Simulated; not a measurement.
This script drives the program's Python interface.

`c2h7bsi_methods.py`
```python
"""C2H7BSi at several levels of theory."""

from dataclasses import dataclass
from pathlib import Path

import dft
import numpy as np


@dataclass(frozen=True)
class Settings:
    basis: str = "cc-pVDZ"


settings = Settings()

geometry_ang = [
    ("Si", [-0.8339, 1.028, -0.666]),
    ("C", [-0.4001, -0.5482, 0.13]),
    ("B", [0.6255, -0.3362, 1.3172]),
    ("C", [1.0579, -0.9825, -0.1126]),
    ("H", [-1.3955, 0.7968, -2.0459]),
    ("H", [-1.9303, 1.7366, 0.1233]),
    ("H", [0.3088, 1.9695, -0.7668]),
    ("H", [-1.1108, -1.3199, 0.3196]),
    ("H", [0.9617, 0.0328, 2.4592]),
    ("H", [1.1559, -2.087, -0.0246]),
    ("H", [1.6263, -0.3469, -0.7128]),
]
c2h7bsi = dft.Crystal.molecule()
for symbol, xyz in geometry_ang:
    c2h7bsi = c2h7bsi.atom(symbol, xyz)

calc = c2h7bsi.calculation().basis(gaussian=settings.basis)

print("functional    E (Ha)        dipole (D)   HOMO (eV)  LUMO (eV)")
for name in ["r2scan0", "revpbe", "blyp", "r2scan", "pbe"]:
    data = calc.functional(name).forces().orbitals().run(runs_dir="runs").report
    lines = Path(data["orbitals_path"]).read_text().splitlines()
    field_of = lambda key: [line.split("=")[1].strip() for line in lines if line.startswith(key)]
    orbitals = [(27.211386 * float(e), s, float(n)) for e, s, n in zip(field_of("Ene="), field_of("Spin="), field_of("Occup="))]
    homo = max(e for e, _, n in orbitals if n > 0.5)
    lumo = min(e for e, _, n in orbitals if n < 0.5)
    dipole = 4.803205 * np.linalg.norm(data["charge_distribution"]["dipole_moment_e_ang"])
    print(f"{name:10s} {data['free_energy_ev'] / 27.211386246:14.6f} {dipole:9.3f} {homo:11.3f} {lumo:10.3f}")
```

It is started by `python c2h7bsi_methods.py`. How long does it take on 1 thread of Arm Neoverse V2, with other jobs on the host, and how much memory does it need?

It took about 23 s, with a peak of 0.26 GiB, for 5 runs of the engine.

```console
$ python c2h7bsi_methods.py
functional    E (Ha)        dipole (D)   HOMO (eV)  LUMO (eV)
r2scan0       -394.575857     1.070      -6.965     -1.344
revpbe        -394.588443     0.998      -5.580     -2.442
blyp          -394.596984     0.978      -5.466     -2.356
r2scan        -394.583750     1.039      -5.859     -2.184
pbe           -394.364938     0.982      -5.622     -2.561
```

Notes:
- Total energies depend on the basis set; only differences at equal settings carry meaning.
- The geometry is a force-field or estimated start, not a minimum of this method, and the basis set is short of its limit. A lower total doesn't mark the better method: functionals have no common bound, and MP2 and coupled cluster aren't variational.
- Levels such as HOMO and LUMO are orbital energies: with these approximate functionals they aren't the ionisation energy and electron affinity, and their gap isn't the fundamental gap.
- For Al to Cl the sets with a tight d function, cc-pV(X+d)Z, are usual.

(Lines on the test bed's own set-up are left out of the output.)
